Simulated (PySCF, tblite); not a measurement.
**C6H10ClFGe: geometry, infrared bands and NMR shifts**

Wanted: the infrared bands and NMR shifts of C6H10ClFGe (`C=C1C[C@@H](CCl)[GeH2][C@H]1F`), by calculation.

Computed with tblite 0.8.0 and PySCF 2.14.0, with density-fitted response routines of our own, on a single molecule in the gas phase. Atoms count from 0, in the outputs and in this text.

### 1 The starting structure

19 atoms, charge 0, multiplicity 1; geometry from: force field or distance geometry start.

Bonds of the start (Å): C0–C1 1.32, C1–C2 1.48, C2–C3 1.50, C3–C4 1.48, C4–Cl5 1.78, C3–Ge6 1.97, Ge6–C7 1.95, C7–F8 1.36, C7–C1 1.49, C0–H9 1.09, C0–H10 1.09, C2–H11 1.10, C2–H12 1.10, C3–H13 1.11, C4–H14 1.11, C4–H15 1.11, Ge6–H16 1.54, Ge6–H17 1.52, C7–H18 1.13.

### 2 Relaxing the molecule with GFN2-xTB

What the job is given:

```
{"job": {"kind": "relax", "xc": "GFN2-xTB", "basis": "xTB"}, "charge": 0, "multiplicity": 1}
C     -2.655700    -0.372900    -0.040800
C     -1.435000     0.122000    -0.156400
C     -0.295100    -0.620500    -0.730500
C      0.822700    -0.677300     0.268400
C      2.119100    -1.137900    -0.278200
Cl     3.306600    -1.150000     1.049600
Ge     0.875300     1.262300     0.595100
C     -1.044000     1.476600     0.324900
F     -1.333900     2.480100    -0.542100
H     -3.457500     0.222000     0.408700
H     -2.943400    -1.363400    -0.384300
H      0.058100    -0.038100    -1.598000
H     -0.601600    -1.605800    -1.117100
H      0.497900    -1.216900     1.185200
H      2.460900    -0.404700    -1.035800
H      2.049400    -2.131300    -0.759500
H      1.698200     1.894500    -0.546300
H      1.345600     1.619800     1.998000
H     -1.477500     1.650700     1.351900
```

Launch:

```console
$ OMP_NUM_THREADS=1 python probes_run.py task.json out
```

This one command runs all jobs of the session in turn.

The program printed:

```text
step      E/eV     max force
  0    -791.81460    1.823
  1    -791.97772    1.028
  2    -792.03543    0.687
  3    -792.07977    0.745
  4    -792.10872    0.595
  5    -792.13670    0.489
  6    -792.16269    0.434
  7    -792.18293    0.464
  8    -792.20331    0.360
  9    -792.21711    0.340
 10    -792.22714    0.241
 11    -792.23358    0.187
 12    -792.23833    0.183
 13    -792.24268    0.159
 14    -792.24641    0.147
 15    -792.24962    0.141
 16    -792.25293    0.173
 17    -792.25678    0.175
 18    -792.26164    0.178
 19    -792.26738    0.229
 20    -792.27288    0.192
 21    -792.27730    0.142
 22    -792.28096    0.134
 23    -792.28457    0.150
 24    -792.28817    0.187
 25    -792.29130    0.150
 26    -792.29394    0.120
 27    -792.29669    0.132
 28    -792.30008    0.162
 29    -792.30377    0.168
 30    -792.30732    0.160
 31    -792.31076    0.148
 32    -792.31427    0.130
 33    -792.31789    0.158
 34    -792.32139    0.123
 35    -792.32460    0.133
 36    -792.32785    0.159
 37    -792.33125    0.164
 38    -792.33398    0.190
 39    -792.33593    0.123
 40    -792.33829    0.097
 41    -792.34147    0.107
 42    -792.34437    0.164
 43    -792.34793    0.156
 44    -792.35013    0.109
 45    -792.35175    0.105
 46    -792.35333    0.107
 47    -792.35508    0.120
 48    -792.35685    0.104
 49    -792.35825    0.075
 50    -792.35920    0.068
 51    -792.35987    0.068
 52    -792.36045    0.055
 53    -792.36102    0.053
 54    -792.36158    0.066
 55    -792.36211    0.079
 56    -792.36259    0.072
 57    -792.36302    0.050
 58    -792.36342    0.045
 59    -792.36386    0.055
 60    -792.36442    0.075
 61    -792.36516    0.085
 62    -792.36598    0.067
 63    -792.36668    0.054
 64    -792.36720    0.049
 65    -792.36760    0.047
 66    -792.36797    0.050
 67    -792.36832    0.038
 68    -792.36868    0.038
 69    -792.36911    0.045
 70    -792.36967    0.062
 71    -792.37032    0.061
 72    -792.37089    0.052
 73    -792.37131    0.049
 74    -792.37170    0.049
 75    -792.37216    0.057
 76    -792.37276    0.063
 77    -792.37340    0.072
 78    -792.37405    0.068
 79    -792.37479    0.061
 80    -792.37565    0.069
 81    -792.37648    0.076
 82    -792.37718    0.058
 83    -792.37765    0.046
 84    -792.37799    0.041
 85    -792.37822    0.035
 86    -792.37840    0.038
 87    -792.37857    0.030
 88    -792.37877    0.031
 89    -792.37893    0.030
 90    -792.37903    0.023
 91    -792.37908    0.023
 92    -792.37913    0.020
 93    -792.37920    0.019
 94    -792.37927    0.020
 95    -792.37934    0.017
 96    -792.37938    0.013
 97    -792.37940    0.009
```

Hardware: 1 thread of Arm Neoverse V2, shared host.

Relaxation path: (not every step is listed)

```csv
step,energy from step 0 (eV),largest force (eV/Å)
0,0.0000,1.8232
1,-0.1631,1.0285
2,-0.2208,0.6866
3,-0.2652,0.7450
4,-0.2941,0.5947
5,-0.3221,0.4891
6,-0.3481,0.4337
7,-0.3683,0.4645
8,-0.3887,0.3596
16,-0.4383,0.1734
24,-0.4736,0.1867
32,-0.4997,0.1296
40,-0.5237,0.0967
48,-0.5422,0.1037
56,-0.5480,0.0724
64,-0.5526,0.0489
72,-0.5563,0.0520
80,-0.5610,0.0691
88,-0.5642,0.0311
92,-0.5645,0.0201
93,-0.5646,0.0187
94,-0.5647,0.0199
95,-0.5647,0.0172
96,-0.5648,0.0126
97,-0.5648,0.0092
```

Distances of close pairs at the start and the end, largest changes first:

```csv
bond,before (Å),after (Å),change (Å)
Ge6–C7,1.950,2.010,+0.060
Ge6–H16,1.543,1.499,-0.044
C7–F8,1.357,1.400,+0.043
C7–H18,1.128,1.089,-0.039
C3–Ge6,1.968,2.004,+0.036
C2–C3,1.500,1.535,+0.034
C3–C4,1.480,1.512,+0.031
C1–C2,1.477,1.504,+0.027
```

The final coordinates are the input of the step that follows.

### 3 Vibrational analysis with GFN2-xTB

What the job is given:

```
{"job": {"kind": "ir", "xc": "GFN2-xTB", "basis": "xTB"}, "charge": 0, "multiplicity": 1}
C     -2.683192    -0.318621     0.123388
C     -1.466332     0.119577    -0.150149
C     -0.373451    -0.714364    -0.759753
C      0.823466    -0.694138     0.200461
C      2.133398    -1.073884    -0.451983
Cl     3.438798    -0.602418     0.659241
Ge     0.856936     1.174678     0.922917
C     -0.988048     1.497254     0.192690
F     -0.777592     2.225900    -0.984395
H     -3.428323     0.315826     0.572506
H     -2.986858    -1.326577    -0.105777
H     -0.079051    -0.255688    -1.709021
H     -0.716655    -1.730278    -0.960311
H      0.625217    -1.386584     1.024267
H      2.292626    -0.519076    -1.377162
H      2.226807    -2.143573    -0.641902
H      1.818691     2.105996     0.249161
H      0.989605     1.270002     2.417213
H     -1.715846     2.065218     0.771146
```

The program printed:

```text
mode    cm-1     km/mol
  1      50.9      1.17
  2      70.0      2.19
  3      91.2      3.56
  4     133.5      2.32
  5     185.1      2.89
  6     221.7      7.99
  7     256.0      3.03
  8     286.3      1.62
  9     375.6      5.22
 10     377.2     12.13
 11     439.8     36.33
 12     478.7      7.92
 13     514.3      3.35
 14     580.8     66.79
 15     598.4    117.49
 16     622.7     63.57
 17     681.5     30.99
 18     716.4     21.08
 19     735.9     14.03
 20     795.6    181.10
 21     875.6     11.03
 22     893.4      3.63
 23     902.4     20.04
 24     943.5      5.60
 25     962.9     43.53
 26     971.6     12.48
 27    1047.8      3.23
 28    1081.3      2.41
 29    1094.0     17.04
 30    1113.9      3.66
 31    1127.0      4.67
 32    1217.7      9.01
 33    1244.8      2.23
 34    1249.7      6.54
 35    1251.6      3.65
 36    1273.3      7.98
 37    1305.6      2.14
 38    1415.0      0.70
 39    1448.0      0.98
 40    1474.2      3.12
 41    1726.7     17.51
 42    1956.2    202.14
 43    2043.2    387.34
 44    2926.0     20.75
 45    2943.2     27.50
 46    2969.8     15.08
 47    2970.5     15.40
 48    2972.0     25.66
 49    2985.9     48.11
 50    3100.4     18.71
 51    3126.8     33.38
```

Hardware: 1 thread of Arm Neoverse V2, shared host.

The strongest bands and the atoms that carry them (share of the mass-weighted mode):

```csv
cm⁻¹,km/mol,atoms
581,66.8,"H17 46 %, C3 23 %"
598,117.5,"H16 34 %, C1 28 %, H17 12 %"
623,63.6,"H16 52 %, C1 18 %"
796,181.1,"H16 48 %, H17 48 %"
963,43.5,"C7 31 %, F8 16 %"
1956,202.1,"H17 69 %, H16 30 %"
2043,387.3,"H16 69 %, H17 29 %"
2986,48.1,H12 90 %
```

### 4 NMR shieldings: PBE0/pcSseg-1

Settings changed since step 3:

```diff
@@ -1,2 +1,2 @@
-{"job": {"kind": "ir", "xc": "GFN2-xTB", "basis": "xTB"}, "charge": 0, "multiplicity": 1}
+{"job": {"kind": "nmr", "xc": "PBE0", "basis": "pcSseg-1"}, "charge": 0, "multiplicity": 1}
 C     -2.683192    -0.318621     0.123388
```

With the program's defaults for keys left out, this is: GIAO PBE0/pcSseg-1 NMR shielding, non-relativistic, gas phase.

The program printed:

```text
coarse grid: 74832 points
cycle   1  E = -2870.5046829632  dE =  4.382e-01  |g| = 9.808e-01  |ddm| = 4.150e+00
cycle   2  E = -2870.4584575980  dE =  4.623e-02  |g| = 1.092e+00  |ddm| = 1.225e+00
cycle   3  E = -2870.5956981960  dE = -1.372e-01  |g| = 1.441e-01  |ddm| = 7.717e-01
cycle   4  E = -2870.5984673686  dE = -2.769e-03  |g| = 6.150e-02  |ddm| = 1.317e-01
cycle   5  E = -2870.5990106852  dE = -5.433e-04  |g| = 9.587e-03  |ddm| = 4.852e-02
cycle   6  E = -2870.5990282470  dE = -1.756e-05  |g| = 3.944e-03  |ddm| = 1.235e-02
cycle   7  E = -2870.5990315761  dE = -3.329e-06  |g| = 1.451e-03  |ddm| = 4.482e-03
final grid: 157360 points
cycle   8  E = -2870.5990624304  dE =  8.709e-07  |g| = 2.457e-03  |ddm| = 4.976e-03
cycle   9  E = -2870.5990590237  dE =  3.407e-06  |g| = 4.418e-03  |ddm| = 6.201e-03
cycle  10  E = -2870.5990639468  dE = -4.923e-06  |g| = 2.151e-04  |ddm| = 3.921e-03
cycle  11  E = -2870.5990639560  dE = -9.195e-09  |g| = 3.719e-05  |ddm| = 2.264e-04
cycle  12  E = -2870.5990639562  dE = -2.101e-10  |g| = 7.340e-06  |ddm| = 3.625e-05
converged SCF energy = -2870.5990639562

GIAO shielding tensors (ppm)
atom      isotropic    diamagn.    paramagn.     s11        s22        s33       span
  0 C       68.024     250.359    -182.335    -30.057     85.163    148.965    179.022
  1 C       26.775     262.931    -236.157    -88.607     30.595    138.336    226.943
  2 C      146.178     245.563     -99.385    124.191    150.518    163.825     39.633
  3 C      144.326     248.624    -104.298    102.077    151.819    179.081     77.004
  4 C      133.102     243.973    -110.872    104.195    133.349    161.761     57.566
  5 Cl     792.423    1145.578    -353.155    524.410    800.379   1052.480    528.070
  6 Ge    1445.806    2753.779   -1307.973   1357.598   1444.363   1535.456    177.858
  7 C       92.132     244.077    -151.944     58.573     78.855    138.969     80.395
  8 F      388.518     475.379     -86.861    324.404    412.755    428.396    103.992
  9 H       26.384      29.881      -3.497     22.997     24.624     31.531      8.534
 10 H       26.431      30.564      -4.133     23.308     24.605     31.380      8.072
 11 H       29.144      30.209      -1.065     26.327     27.777     33.327      7.000
 12 H       29.319      31.785      -2.466     24.486     27.844     35.627     11.141
 13 H       29.344      31.638      -2.294     25.910     28.778     33.344      7.433
 14 H       28.165      28.411      -0.246     23.407     28.271     32.817      9.411
 15 H       27.647      27.687      -0.040     21.262     27.519     34.158     12.896
 16 H       27.240      28.474      -1.234     20.257     23.664     37.798     17.541
 17 H       27.143      28.777      -1.635     20.333     22.326     38.770     18.437
 18 H       26.447      31.562      -5.116     23.540     25.888     29.912      6.372
```

It took 68 s on 1 thread of Arm Neoverse V2, shared host; peak memory 1.1 GiB.

Shifts follow as δ = σ(reference) − σ, with reference shieldings (ppm) from runs at the same level and on the same kind of geometry: 1H TMS 31.72, 13C TMS 186.9, 19F CFCl3 170.9, 73Ge GeMe4 1331, 35Cl HCl 950. The references are single molecules in the gas phase, so shifts against H2O, NH3, PH3, H3PO4 or CFCl3 are not on the usual liquid scales and can be off by tens of ppm.

```csv
atoms,environment,σ (ppm),δ (ppm)
C1,fully substituted alkene carbon,26.8,160.2
C0,terminal =CH2 carbon,68.0,118.9
C7,allylic sp3 CH bonded to F and Ge,92.1,94.8
C4,sp3 CH2 bonded to Cl,133.1,53.8
C3,sp3 CH bonded to Ge,144.3,42.6
C2,allylic sp3 CH2,146.2,40.7
H9,hydrogen on a terminal =CH2 carbon,26.38,5.33
H10,hydrogen on a terminal =CH2 carbon,26.43,5.29
H18,hydrogen on an allylic sp3 CH bonded to F and Ge,26.45,5.27
H17,"hydrogen on a germanium bonded to 2 C, in a 5-membered ring",27.14,4.57
H16,"hydrogen on a germanium bonded to 2 C, in a 5-membered ring",27.24,4.48
H15,hydrogen on an sp3 CH2 bonded to Cl,27.65,4.07
H14,hydrogen on an sp3 CH2 bonded to Cl,28.17,3.55
H11,hydrogen on an allylic sp3 CH2,29.14,2.57
H12,hydrogen on an allylic sp3 CH2,29.32,2.40
H13,hydrogen on an sp3 CH bonded to Ge,29.34,2.37
Cl5,chlorine bonded to C,792,157
Ge6,"germanium bonded to 2 C, 2 H, in a 5-membered ring",1446,-115
F8,fluorine on an sp3 carbon,388.5,-217.6
```

Charges from the same density, by scheme (e):

```csv
atoms,Mulliken,IAO,Hirshfeld,ESP fit
C0,-0.03,-0.32,-0.10,-0.50
C1,-0.43,0.01,-0.01,0.14
C2,0.02,-0.27,-0.08,-0.33
C3,-0.59,-0.33,-0.11,0.13
C4,-0.08,-0.23,-0.03,-0.52
Cl5,-0.16,-0.10,-0.05,-0.11
Ge6,0.49,0.59,0.30,0.17
C7,0.05,-0.06,-0.02,-0.05
F8,-0.34,-0.33,-0.13,-0.21
```

Mayer bond orders: C0–C1 2.00, C1–C2 1.01, C2–C3 0.94, C3–C4 0.99, C4–Cl5 0.97, C3–Ge6 0.88, Ge6–C7 0.84, C7–F8 0.80, C7–C1 0.95.

Ring of atoms C1, C2, C3, Ge6, C7: NICS(0) -3.0, NICS(1) -3.3, NICS(1)zz 0.2 ppm (means of both faces; NICS(1) differs between them: -5.2 and -1.4).

The two faces differ (NICS(1)zz 3.1 and -2.7 ppm).

Orbitals, density, ELF and potential are computed afterwards from the orbital file.

Frontier orbitals at PBE0/pcSseg-1, with the share of their density that lies nearest to each atom:

```csv
orbital,energy (eV),lies on
HOMO,-7.45,"C0, C7 about 18 % each; C1 14 %; Ge6 11 %"
LUMO,-0.34,"C0, C1 about 26 % each; H9, H10 about 8 % each; C7 7 %"
```

ELF in a plane through or near 7 of the atoms.

Ten even steps from '0' (0.00) to '9' (1.00):
```
0000000000000000000000000000
0000000000000000000000000000
0000000000000000000000000000
0000000015763100000000000000
0000000038985211014630000000
0000010018973245479992000000
0001244105723248799992000000
0014688611314259229960000000
0036898710354236785101210000
0037887632477303875127850000
0025765625846757377769960000
0012322372858738848657620000
0000004986325546424673100000
0000018998103999503895000000
0000018997004999701895000000
0000001550002999400230000000
0000000000000253000000000000
0000000000000000000000000000
0000000000000000000000000000
0000000000000000000000000000
```
The map spans 12.1 Å across and 9.9 Å up, centred on the molecule. Atoms in the plane (x, y in Å): C1 (1.5, -0.2), C2 (0.2, -1.0), C4 (-2.3, -0.7), C7 (1.3, 1.2), H12 (0.3, -2.1), H15 (-2.6, -1.7), H18 (2.1, 1.8).

On the surface of density 0.002 e/bohr³ the electrostatic potential runs from -1.10 V near F8 to 1.03 V near H15.

### 5 Outcome

```
                                 quantity                                                           value
strongest single infrared mode (GFN2-xTB)                                           2043 cm⁻¹, 387 km/mol
             zero-point energy (GFN2-xTB)                                                   87.0 kcal/mol
   13C shifts against TMS (PBE0/pcSseg-1)                        160.2, 118.9, 94.8, 53.8, 42.6, 40.7 ppm
    1H shifts against TMS (PBE0/pcSseg-1)  5.33, 5.29, 5.27, 4.57, 4.48, 4.07, 3.55, 2.57, 2.40, 2.37 ppm
  35Cl shifts against HCl (PBE0/pcSseg-1)                                                         157 ppm
73Ge shifts against GeMe4 (PBE0/pcSseg-1)                                                        -115 ppm
 19F shifts against CFCl3 (PBE0/pcSseg-1)                                                      -217.6 ppm
    surface potential, least and greatest                                              -1.10 V and 1.03 V
```

**Reading.** Over 97 steps the energy fell by 0.565 eV; of the close pairs, Ge6–C7 changed most, 1.950 to 2.010 Å. All 51 modes are real, so the xTB geometry is a minimum. The strongest single mode, at 2043 cm⁻¹, moves mainly H16. Unscaled tight-binding wavenumbers are off by several per cent, some by more. Its intensities can rank the bands wrongly. The most deshielded carbon is C1 (fully substituted alkene carbon), at 160.2 ppm: the olefinic region. At PBE0/pcSseg-1: The largest span, 528 ppm, is at Cl5, where the paramagnetic term is -353 ppm. By nearest atom (PBE0/pcSseg-1), the HOMO sits on C0, C7 about 18 % each; C1 14 % and the LUMO on C0, C1 about 26 % each; H9, H10 about 8 % each. Spin-orbit coupling is left out, which matters for shieldings and couplings at and beside the heavy atoms.
